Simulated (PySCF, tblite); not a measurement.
# C₂H₅AlCl₂: bond homolysis

Aim: compute the bond homolysis of C₂H₅AlCl₂ (`C[CH2][Al]([Cl])[Cl]`).

Programs: tblite 0.8.0 and PySCF 2.14.0, with routines of our own; each step states its level. All values are computed. Atoms count from 0.

## 1. The starting structure

10 atoms, charge 0, multiplicity 1; geometry from: start built from the parent or by distance geometry.

## 2. Optimising the geometry with GFN2-xTB

The job: settings as JSON, then the geometry in Å.

```
{"job": {"kind": "relax", "xc": "GFN2-xTB", "basis": "xTB"}, "charge": 0, "multiplicity": 1}
C     -1.261400     0.107700    -0.398500
C     -0.196100    -0.613500     0.346800
Al     1.595100     0.298700     0.196400
Cl     1.793000     2.410600     0.858100
Cl     3.289100    -0.749200    -0.710900
H     -1.408800     1.142800    -0.005400
H     -1.027400     0.167100    -1.485600
H     -2.229100    -0.417200    -0.269900
H     -0.443400    -0.680500     1.445100
H     -0.093300    -1.657100    -0.021100
```

On the command line:

```console
$ OMP_NUM_THREADS=1 python redox_run.py task.json out
```

One launch serves the whole session: the jobs run in the order shown.

The program printed:

```text
step      E/eV     max force
  0    -465.52578    2.017
  1    -465.73334    1.748
  2    -465.91578    1.186
  3    -465.96247    0.821
  4    -465.98034    0.551
  5    -465.98847    0.336
  6    -465.99427    0.348
  7    -465.99825    0.209
  8    -465.99964    0.092
  9    -466.00046    0.065
 10    -466.00092    0.069
 11    -466.00126    0.055
 12    -466.00160    0.063
 13    -466.00213    0.083
 14    -466.00280    0.096
 15    -466.00344    0.084
 16    -466.00388    0.051
 17    -466.00419    0.057
 18    -466.00450    0.054
 19    -466.00476    0.049
 20    -466.00495    0.045
 21    -466.00511    0.039
 22    -466.00535    0.058
 23    -466.00569    0.068
 24    -466.00609    0.055
 25    -466.00644    0.057
 26    -466.00673    0.060
 27    -466.00712    0.070
 28    -466.00794    0.111
 29    -466.00960    0.147
 30    -466.01188    0.150
 31    -466.01352    0.126
 32    -466.01554    0.122
 33    -466.01667    0.151
 34    -466.01765    0.103
 35    -466.01835    0.077
 36    -466.01884    0.054
 37    -466.01921    0.063
 38    -466.01986    0.061
 39    -466.02049    0.067
 40    -466.02094    0.059
 41    -466.02127    0.062
 42    -466.02178    0.088
 43    -466.02249    0.089
 44    -466.02323    0.090
 45    -466.02388    0.072
 46    -466.02444    0.065
 47    -466.02514    0.107
 48    -466.02641    0.144
 49    -466.02830    0.142
 50    -466.03021    0.130
 51    -466.03117    0.083
 52    -466.03108    0.185
 53    -466.03187    0.075
 54    -466.03216    0.049
 55    -466.03307    0.056
 56    -466.03360    0.074
 57    -466.03412    0.078
 58    -466.03457    0.088
 59    -466.03533    0.092
 60    -466.03638    0.083
 61    -466.03760    0.072
 62    -466.03867    0.079
 63    -466.03950    0.069
 64    -466.04012    0.066
 65    -466.04065    0.060
 66    -466.04107    0.081
 67    -466.04154    0.072
 68    -466.04201    0.079
 69    -466.04326    0.066
 70    -466.04417    0.059
 71    -466.04513    0.058
 72    -466.04530    0.081
 73    -466.04504    0.078
 74    -466.04564    0.036
 75    -466.04573    0.033
 76    -466.04609    0.025
 77    -466.04615    0.024
 78    -466.04625    0.025
 79    -466.04632    0.024
 80    -466.04641    0.027
 81    -466.04648    0.024
 82    -466.04660    0.027
 83    -466.04675    0.036
 84    -466.04695    0.042
 85    -466.04720    0.043
 86    -466.04747    0.047
 87    -466.04772    0.042
 88    -466.04795    0.032
 89    -466.04813    0.026
 90    -466.04820    0.014
 91    -466.04822    0.007
```

The steps of the relaxation: (not every step is listed)

| step | energy from step 0 (eV) | largest force (eV/Å) |
| --- | --- | --- |
| 0 | 0.0000 | 2.0172 |
| 1 | -0.2076 | 1.7482 |
| 2 | -0.3900 | 1.1855 |
| 3 | -0.4367 | 0.8211 |
| 4 | -0.4546 | 0.5510 |
| 5 | -0.4627 | 0.3355 |
| 6 | -0.4685 | 0.3482 |
| 7 | -0.4725 | 0.2094 |
| 8 | -0.4739 | 0.0921 |
| 15 | -0.4777 | 0.0841 |
| 22 | -0.4796 | 0.0582 |
| 29 | -0.4838 | 0.1467 |
| 36 | -0.4931 | 0.0536 |
| 43 | -0.4967 | 0.0885 |
| 50 | -0.5044 | 0.1297 |
| 57 | -0.5083 | 0.0781 |
| 64 | -0.5143 | 0.0664 |
| 71 | -0.5193 | 0.0585 |
| 78 | -0.5205 | 0.0253 |
| 85 | -0.5214 | 0.0425 |
| 86 | -0.5217 | 0.0473 |
| 87 | -0.5219 | 0.0422 |
| 88 | -0.5222 | 0.0317 |
| 89 | -0.5224 | 0.0260 |
| 90 | -0.5224 | 0.0138 |
| 91 | -0.5224 | 0.0073 |

Distances of close pairs at the start and the end, largest changes first:

| bond | before (Å) | after (Å) | change (Å) |
| --- | --- | --- | --- |
| Al2–Cl3 | 2.222 | 2.035 | -0.187 |
| Al2–Cl4 | 2.189 | 2.036 | -0.153 |
| C0–C1 | 1.487 | 1.534 | +0.047 |
| C1–H8 | 1.128 | 1.097 | -0.030 |
| C0–H5 | 1.117 | 1.088 | -0.029 |
| C0–H6 | 1.114 | 1.088 | -0.025 |
| C0–H7 | 1.108 | 1.090 | -0.018 |
| C1–H9 | 1.111 | 1.097 | -0.014 |

The final coordinates are the input of the step that follows.

## 3. Harmonic vibrations with GFN2-xTB

The job: settings as JSON, then the geometry in Å.

```
{"job": {"kind": "ir", "xc": "GFN2-xTB", "basis": "xTB"}, "charge": 0, "multiplicity": 1}
C     -1.326463     0.197209    -0.198253
C     -0.121054    -0.686988     0.143937
Al     1.627177     0.298573     0.104096
Cl     1.708241     2.290413    -0.306342
Cl     3.371422    -0.682278     0.479242
H     -1.407665     1.026426     0.501999
H     -1.226836     0.616649    -1.197646
H     -2.253253    -0.375335    -0.159461
H     -0.268862    -1.136476     1.134045
H     -0.084941    -1.538885    -0.546671
```

The program printed:

```text
mode    cm-1     km/mol
  1      33.0      0.24
  2      76.2      1.13
  3     121.5      8.94
  4     148.7      0.61
  5     222.5      2.79
  6     231.2     19.46
  7     415.4      9.56
  8     578.5     27.60
  9     604.9    126.19
 10     627.5    112.45
 11     912.0      0.01
 12     977.8     19.36
 13    1045.3     11.10
 14    1208.5      0.66
 15    1215.0     11.06
 16    1410.5      1.01
 17    1456.9      0.73
 18    1496.0      6.00
 19    1498.9      3.00
 20    2884.7     12.37
 21    2910.0     24.97
 22    2999.3     60.43
 23    3018.7     23.95
 24    3026.0     19.51
ZPE 174.170  H(298)-E 197.158  G(298)-E 86.766 kJ/mol  S 370.26 J/(mol K)
```

The strongest bands and the atoms that carry them (share of the mass-weighted mode):

| cm⁻¹ | km/mol | atoms |
| --- | --- | --- |
| 231 | 19.5 | C0 31 %, C1 21 %, Cl4 19 % |
| 578 | 27.6 | H9 34 %, H8 34 %, C1 19 % |
| 605 | 126.2 | Al2 65 %, Cl4 22 % |
| 628 | 112.5 | Al2 53 %, C1 25 %, Cl3 10 % |
| 2910 | 25.0 | H9 50 %, H8 45 % |
| 2999 | 60.4 | H7 90 % |
| 3019 | 23.9 | H6 47 %, H5 44 % |
| 3026 | 19.5 | H5 48 %, H6 45 % |

## 4. Geometry optimisation at PBE0-D3(BJ)/def2-SVP

The job, as its differences from that of step 3:

```diff
@@ -1,2 +1,2 @@
-{"job": {"kind": "ir", "xc": "GFN2-xTB", "basis": "xTB"}, "charge": 0, "multiplicity": 1}
+{"job": {"xc": "PBE0", "basis": "def2-SVP", "d3": "d3bj", "grid": 1, "kind": "geom"}, "charge": 0, "multiplicity": 1}
 C     -1.326463     0.197209    -0.198253
```

The program printed:

```text
step   0  E = -1241.27032898  max force = 0.035032
step   1  E = -1241.27389405  max force = 0.007664
step   2  E = -1241.27491007  max force = 0.002746
step   3  E = -1241.27502781  max force = 0.000987
step   4  E = -1241.27504940  max force = 0.001841
step   5  E = -1241.27510245  max force = 0.001572
step   6  E = -1241.27515210  max force = 0.000564
step   7  E = -1241.27518093  max force = 0.000484
step   8  E = -1241.27520663  max force = 0.000577
step   9  E = -1241.27521552  max force = 0.000366
optimisation converged
```

It took 37 s on 1 thread of Arm Neoverse V2, shared host.

Step by step:

| step | energy from step 0 (eV) | largest force component (eV/Å) |
| --- | --- | --- |
| 0 | 0.0000 | 1.8014 |
| 1 | -0.0970 | 0.3941 |
| 2 | -0.1247 | 0.1412 |
| 3 | -0.1279 | 0.0508 |
| 4 | -0.1284 | 0.0947 |
| 5 | -0.1299 | 0.0808 |
| 6 | -0.1312 | 0.0290 |
| 7 | -0.1320 | 0.0249 |
| 8 | -0.1327 | 0.0297 |
| 9 | -0.1330 | 0.0188 |

Distances of close pairs at the start and the end, largest changes first:

| bond | before (Å) | after (Å) | change (Å) |
| --- | --- | --- | --- |
| C1–Al2 | 2.007 | 1.939 | -0.068 |
| Al2–Cl3 | 2.035 | 2.100 | +0.065 |
| Al2–Cl4 | 2.036 | 2.098 | +0.062 |
| C0–H6 | 1.088 | 1.101 | +0.013 |
| C0–H5 | 1.088 | 1.101 | +0.013 |
| C0–H7 | 1.090 | 1.102 | +0.012 |
| C1–H9 | 1.097 | 1.106 | +0.009 |
| C1–H8 | 1.097 | 1.105 | +0.008 |

The next job starts from the end point, and lists it.

| at the end point | value |
| --- | --- |
| rotational constants (GHz, main isotopes) | 2.579, 1.637, 1.014 |
| dipole moment (D) | 2.12 |

## 5. Single point (C₂H₅AlCl₂): M06-2X/def2-TZVP

Geometry: PBE0-D3(BJ)/def2-SVP.

The job: settings as JSON, then the geometry in Å.

```
{"job": {"kind": "sp", "xc": "M06-2X", "basis": "def2-TZVP", "grid": 3}, "charge": 0, "multiplicity": 1}
C     -1.341827     0.240883    -0.014430
C     -0.114235    -0.635450     0.224593
Al     1.598757     0.190118    -0.157026
Cl     1.719115     2.150462    -0.901094
Cl     3.404613    -0.833210     0.148560
H     -1.329474     1.143811     0.615398
H     -1.400391     0.586294    -1.058314
H     -2.276930    -0.299002     0.204182
H     -0.074263    -0.995809     1.268823
H     -0.160768    -1.558095    -0.383571
```

The program printed:

```text
coarse grid: 41704 points
cycle   1  E = -1242.1376487816  dE =  3.027e-01  |g| = 3.831e-01  |ddm| = 2.343e+00
cycle   2  E = -1242.1519524380  dE = -1.430e-02  |g| = 3.389e-01  |ddm| = 6.411e-01
cycle   3  E = -1242.1797853719  dE = -2.783e-02  |g| = 2.883e-02  |ddm| = 3.059e-01
cycle   4  E = -1242.1799841179  dE = -1.987e-04  |g| = 1.023e-02  |ddm| = 3.419e-02
cycle   5  E = -1242.1800091119  dE = -2.499e-05  |g| = 3.133e-03  |ddm| = 1.225e-02
cycle   6  E = -1242.1800114760  dE = -2.364e-06  |g| = 6.553e-04  |ddm| = 3.016e-03
final grid: 134216 points
cycle   7  E = -1242.1817261274  dE = -1.247e-05  |g| = 3.999e-03  |ddm| = 1.809e-02
cycle   8  E = -1242.1817270439  dE = -9.165e-07  |g| = 2.956e-03  |ddm| = 4.901e-03
cycle   9  E = -1242.1817286906  dE = -1.647e-06  |g| = 3.583e-04  |ddm| = 2.367e-03
cycle  10  E = -1242.1817287201  dE = -2.948e-08  |g| = 7.006e-05  |ddm| = 3.123e-04
cycle  11  E = -1242.1817287215  dE = -1.371e-09  |g| = 2.451e-05  |ddm| = 8.837e-05
converged SCF energy = -1242.1817287215
```

It took 16 s on 1 thread of Arm Neoverse V2, shared host; peak memory 0.87 GiB.

## 6. Geometry optimisation with GFN2-xTB

This step treats C₂H₅AlCl radical, labelled `C[CH2][Al][Cl]` (the label fixes atoms and charge, not where charge and spin sit).

The job: settings as JSON, then the geometry in Å.

```
{"job": {"kind": "relax", "xc": "GFN2-xTB", "basis": "xTB"}, "charge": 0, "multiplicity": 2}
C     -1.325600     0.234800    -0.019700
C     -0.125000    -0.626800     0.201600
Al     1.616200     0.182500    -0.153800
Cl     3.402100    -0.818600     0.128000
H     -1.332700     1.140000     0.626700
H     -1.411400     0.584600    -1.067100
H     -2.276500    -0.293200     0.193200
H     -0.062800    -0.986800     1.273800
H     -0.151800    -1.564900    -0.384800
```

The program printed:

```text
step      E/eV     max force
  0    -338.49090    1.756
  1    -338.56959    0.876
  2    -338.58760    0.503
  3    -338.60093    0.265
  4    -338.60888    0.213
  5    -338.61153    0.126
  6    -338.61253    0.075
  7    -338.61313    0.083
  8    -338.61362    0.072
  9    -338.61408    0.075
 10    -338.61436    0.045
 11    -338.61453    0.040
 12    -338.61468    0.043
 13    -338.61483    0.036
 14    -338.61499    0.044
 15    -338.61517    0.052
 16    -338.61539    0.056
 17    -338.61566    0.052
 18    -338.61596    0.051
 19    -338.61627    0.063
 20    -338.61661    0.063
 21    -338.61699    0.070
 22    -338.61729    0.063
 23    -338.61745    0.038
 24    -338.61758    0.039
 25    -338.61773    0.055
 26    -338.61795    0.064
 27    -338.61821    0.056
 28    -338.61843    0.047
 29    -338.61863    0.045
 30    -338.61886    0.055
 31    -338.61916    0.068
 32    -338.61943    0.059
 33    -338.61959    0.033
 34    -338.61965    0.010
 35    -338.61966    0.008
```

The steps of the relaxation: (not every step is listed)

| step | energy from step 0 (eV) | largest force (eV/Å) |
| --- | --- | --- |
| 0 | 0.0000 | 1.7555 |
| 1 | -0.0787 | 0.8765 |
| 2 | -0.0967 | 0.5027 |
| 3 | -0.1100 | 0.2649 |
| 4 | -0.1180 | 0.2128 |
| 5 | -0.1206 | 0.1256 |
| 6 | -0.1216 | 0.0751 |
| 7 | -0.1222 | 0.0831 |
| 8 | -0.1227 | 0.0722 |
| 10 | -0.1235 | 0.0449 |
| 12 | -0.1238 | 0.0429 |
| 14 | -0.1241 | 0.0437 |
| 16 | -0.1245 | 0.0564 |
| 18 | -0.1251 | 0.0507 |
| 20 | -0.1257 | 0.0633 |
| 22 | -0.1264 | 0.0629 |
| 24 | -0.1267 | 0.0393 |
| 26 | -0.1270 | 0.0636 |
| 28 | -0.1275 | 0.0467 |
| 30 | -0.1280 | 0.0550 |
| 31 | -0.1283 | 0.0683 |
| 32 | -0.1285 | 0.0590 |
| 33 | -0.1287 | 0.0334 |
| 34 | -0.1287 | 0.0103 |
| 35 | -0.1288 | 0.0081 |

Close pairs (by a distance rule), those that changed most:

| bond | before (Å) | after (Å) | change (Å) |
| --- | --- | --- | --- |
| C1–Al2 | 1.953 | 2.045 | +0.092 |
| C0–C1 | 1.494 | 1.533 | +0.038 |
| C1–H7 | 1.133 | 1.099 | -0.033 |
| C0–H4 | 1.112 | 1.090 | -0.023 |
| Al2–Cl3 | 2.067 | 2.048 | -0.019 |
| C0–H5 | 1.108 | 1.090 | -0.018 |
| C0–H6 | 1.108 | 1.091 | -0.018 |
| C1–H8 | 1.107 | 1.099 | -0.007 |

The end geometry stands in the next job.

## 7. Harmonic vibrations with GFN2-xTB

The job: settings as JSON, then the geometry in Å.

```
{"job": {"kind": "ir", "xc": "GFN2-xTB", "basis": "xTB"}, "charge": 0, "multiplicity": 2}
C     -1.323973     0.243618    -0.022777
C     -0.150837    -0.706353     0.242292
Al     1.641483     0.200457    -0.140524
Cl     3.474895    -0.686696     0.070573
H     -1.245166     1.132047     0.603436
H     -1.330316     0.568435    -1.062976
H     -2.278427    -0.239486     0.188962
H     -0.188093    -1.047258     1.286711
H     -0.266960    -1.613236    -0.367842
```

The program printed:

```text
mode    cm-1     km/mol
  1      44.3      0.62
  2      72.4      0.43
  3     165.3      6.15
  4     171.0      0.80
  5     485.0     22.63
  6     498.1     11.60
  7     578.9    114.54
  8     894.8      1.70
  9     959.9     14.24
 10    1035.7      2.99
 11    1199.6      6.48
 12    1210.8      0.35
 13    1404.0      0.53
 14    1448.5      0.17
 15    1497.9      1.98
 16    1498.4      2.08
 17    2860.1     21.41
 18    2878.5     20.97
 19    2988.3     55.41
 20    2997.8     32.92
 21    3006.5     18.64
ZPE 166.853  H(298)-E 186.430  G(298)-E 85.070 kJ/mol  S 339.96 J/(mol K)
```

Hardware: 1 thread of Arm Neoverse V2, shared host.

The strongest bands and the atoms that carry them (share of the mass-weighted mode):

| cm⁻¹ | km/mol | atoms |
| --- | --- | --- |
| 485 | 22.6 | C1 35 %, Al2 32 %, Cl3 22 % |
| 579 | 114.5 | Al2 59 %, Cl3 20 %, C1 14 % |
| 960 | 14.2 | H6 35 %, H8 18 %, H7 17 % |
| 2860 | 21.4 | H7 49 %, H8 43 % |
| 2878 | 21.0 | H8 51 %, H7 45 % |
| 2988 | 55.4 | H6 83 % |
| 2998 | 32.9 | H4 50 %, H5 41 % |
| 3006 | 18.6 | H5 48 %, H4 39 %, H6 11 % |

## 8. Optimising the geometry at PBE0-D3(BJ)/def2-SVP

This step treats C2H5AlCl radical, labelled `C[CH2][Al][Cl]` (the label fixes atoms and charge, not where charge and spin sit).

The job, as its differences from that of step 7:

```diff
@@ -1,2 +1,2 @@
-{"job": {"kind": "ir", "xc": "GFN2-xTB", "basis": "xTB"}, "charge": 0, "multiplicity": 2}
+{"job": {"xc": "PBE0", "basis": "def2-SVP", "d3": "d3bj", "grid": 1, "kind": "geom"}, "charge": 0, "multiplicity": 2}
 C     -1.323973     0.243618    -0.022777
```

The program printed:

```text
step   0  E = -781.24262373  max force = 0.035075
step   1  E = -781.24735675  max force = 0.002080
step   2  E = -781.24755868  max force = 0.001633
step   3  E = -781.24771014  max force = 0.001017
step   4  E = -781.24773002  max force = 0.000812
step   5  E = -781.24773270  max force = 0.001274
step   6  E = -781.24771769  max force = 0.001242
step   7  E = -781.24771506  max force = 0.000873
step   8  E = -781.24771666  max force = 0.000566
step   9  E = -781.24771777  max force = 0.000339
optimisation converged
```

Wall time 34 s (1 thread of Arm Neoverse V2, shared host).

Along the way:

| step | energy from step 0 (eV) | largest force component (eV/Å) |
| --- | --- | --- |
| 0 | 0.0000 | 1.8036 |
| 1 | -0.1288 | 0.1070 |
| 2 | -0.1343 | 0.0840 |
| 3 | -0.1384 | 0.0523 |
| 4 | -0.1389 | 0.0418 |
| 5 | -0.1390 | 0.0655 |
| 6 | -0.1386 | 0.0639 |
| 7 | -0.1385 | 0.0449 |
| 8 | -0.1386 | 0.0291 |
| 9 | -0.1386 | 0.0174 |

Close pairs (by a distance rule), those that changed most:

| bond | before (Å) | after (Å) | change (Å) |
| --- | --- | --- | --- |
| Al2–Cl3 | 2.048 | 2.129 | +0.081 |
| C1–Al2 | 2.045 | 1.982 | -0.063 |
| C0–H6 | 1.091 | 1.102 | +0.012 |
| C0–H5 | 1.090 | 1.102 | +0.012 |
| C0–H4 | 1.090 | 1.102 | +0.012 |
| C0–C1 | 1.533 | 1.522 | -0.010 |
| C1–H8 | 1.099 | 1.107 | +0.008 |
| C1–H7 | 1.099 | 1.107 | +0.007 |

The final coordinates are the input of the step that follows.

| at the end point | value |
| --- | --- |
| point group (found at 0.08 Å tolerance) | Cs |
| rotational constants (GHz, main isotopes) | 19.203, 1.684, 1.579 |
| dipole moment (D) | 2.00 |
| ⟨S²⟩ | 0.753 |

## 9. Single point (C2H5AlCl radical): M06-2X/def2-TZVP

Geometry: PBE0-D3(BJ)/def2-SVP.

The job: settings as JSON, then the geometry in Å.

```
{"job": {"kind": "sp", "xc": "M06-2X", "basis": "def2-TZVP", "grid": 3}, "charge": 0, "multiplicity": 2}
C     -1.404960     0.110283     0.024366
C     -0.057129    -0.576455     0.193892
Al     1.581469     0.452011    -0.235982
Cl     3.399190    -0.610533     0.078998
H     -1.490517     1.006393     0.659275
H     -1.569134     0.438335    -1.014309
H     -2.241734    -0.556415     0.289997
H      0.097709    -0.924483     1.232875
H      0.019149    -1.486740    -0.431024
```

The program printed:

```text
coarse grid: 35392 points
cycle   1  E = -781.8179392590  dE =  1.901e-01  |g| = 2.462e-01  |ddm| = 1.644e+00
cycle   2  E = -781.8333708435  dE = -1.543e-02  |g| = 2.195e-01  |ddm| = 5.463e-01
cycle   3  E = -781.8582135172  dE = -2.484e-02  |g| = 2.532e-02  |ddm| = 2.125e-01
cycle   4  E = -781.8587974150  dE = -5.839e-04  |g| = 1.158e-02  |ddm| = 6.467e-02
cycle   5  E = -781.8589120385  dE = -1.146e-04  |g| = 5.830e-03  |ddm| = 2.593e-02
cycle   6  E = -781.8589475307  dE = -3.549e-05  |g| = 1.429e-03  |ddm| = 1.640e-02
cycle   7  E = -781.8589527931  dE = -5.262e-06  |g| = 7.028e-04  |ddm| = 8.084e-03
final grid: 115336 points
cycle   8  E = -781.8595925039  dE = -9.940e-06  |g| = 2.323e-03  |ddm| = 1.064e-02
cycle   9  E = -781.8595933317  dE = -8.278e-07  |g| = 1.845e-03  |ddm| = 3.210e-03
cycle  10  E = -781.8595947593  dE = -1.428e-06  |g| = 1.869e-04  |ddm| = 1.680e-03
cycle  11  E = -781.8595948088  dE = -4.943e-08  |g| = 8.910e-05  |ddm| = 3.945e-04
cycle  12  E = -781.8595948258  dE = -1.705e-08  |g| = 3.756e-05  |ddm| = 3.210e-04
cycle  13  E = -781.8595948277  dE = -1.869e-09  |g| = 1.578e-05  |ddm| = 1.003e-04
converged SCF energy = -781.8595948277
```

Run time: 22 s. Hardware: 1 thread of Arm Neoverse V2, shared host; peak memory 0.78 GiB.

(Continued in part 2 of 3.)
